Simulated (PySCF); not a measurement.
# SnO (tin(ii) oxide): PBE0/STO-6G

Aim: the vertical ionisation energy of SnO (tin(ii) oxide) at PBE0/STO-6G, from 2 runs. 

Program for the calculation: PySCF 2.14.0.

15 further runs of the same task are left out: 6 that didn't finish, 9 set aside as unsound or not needed.

## Step 1: Starting point

SnO: 2 atoms, total charge 0, spin state singlet. SMILES: `[O]=[Sn]`. The shape comes from GFN2-xTB, which is rough for such elements, and wasn't checked as a minimum.

Bond lengths: O1–Sn2 1.804 Å.

## Step 2: The energy at PBE0/STO-6G

The input, start.xyz:

```xyz
2
OSn
O      0.000000     0.000000     0.000000
Sn     0.000000     0.000000     1.803580
```

The input, job.py:

```python
from pyscf import gto, dft

mol = gto.Mole()
mol.atom = 'start.xyz'
mol.max_memory = 1860
mol.basis = 'sto-6g'
mol.verbose = 3
mol.charge = 0
mol.build()

mf = dft.RKS(mol, xc='pbe0')
mf.grids.level = 5
mf.conv_tol = 1e-10
mf.kernel()
if not mf.converged:
    mf = mf.newton().run(mf.mo_coeff, mf.mo_occ)

e_final = mf.e_tot
print('E = %.10f Eh' % e_final)
```

Launch:

```
$ OMP_NUM_THREADS=1 python job.py
```

What it wrote:

```text
converged SCF energy = -6070.96874095355
E = -6070.9687409535 Eh
```

It took 4.5 s on 1 thread of Arm Neoverse V1, shared host; peak memory 0.23 GiB.

## Step 3: The doublet cation, same level

The input, run.py:

```python
from pyscf import gto, dft

mol = gto.M(
    atom='''
O      0.000000     0.000000     0.000000
Sn     0.000000     0.000000     1.803580
''',
    spin=1,
    basis='sto-6g',
    verbose=3,
    charge=1,
    max_memory=1860,
)

ks = dft.UKS(mol)
ks.xc = 'pbe0'
ks.grids.level = 5
ks.conv_tol = 1e-10
ks.kernel()
if not ks.converged:
    ks = ks.newton().run(ks.mo_coeff, ks.mo_occ)

energy = ks.e_tot
print('E = %.10f Eh' % energy)
```

Launch:

```
$ OMP_NUM_THREADS=1 python run.py
```

What it wrote:

```text
WARN: HOMO -0.574058616916849 >= LUMO -0.574058616916848

converged SCF energy = -6070.72382807264  <S^2> = 0.7706156  2S+1 = 2.0205104
E = -6070.7238280726 Eh
```

Run time: 7.8 s. Hardware: 1 thread of Arm Neoverse V1, shared host; peak memory 0.23 GiB.

## Step 4: Summary of results

Level: PBE0/STO-6G.

| quantity | value |
| --- | --- |
| singlet SnO: total energy | -6070.96874 Eh |
| singlet SnO: dipole moment | 0.96 D |
| singlet SnO: HOMO energy | -3.65 eV |
| singlet SnO: LUMO energy | 1.94 eV |
| singlet SnO: HOMO–LUMO gap | 5.59 eV |
| doublet cation: total energy | -6070.72383 Eh |
| doublet cation: HOMO energy (highest over α and β) | -13.00 eV |
| doublet cation: LUMO energy (lowest over α and β) | -9.57 eV |
| doublet cation: ⟨S²⟩ | 0.771 |
| vertical ionisation energy (to the doublet cation) | 6.664 eV |

**Reading.** Removing an electron at fixed nuclei costs 6.66 eV (643 kJ/mol). −ε(HOMO) before ionisation, 3.65 eV, is 3.02 eV below this ionisation energy. In a minimal basis such a difference can be off by several eV, whatever the method. Relativity is left out (singlet SnO) although the molecule holds a heavy atom. Relativity is left out (doublet cation) although the molecule holds a heavy atom.
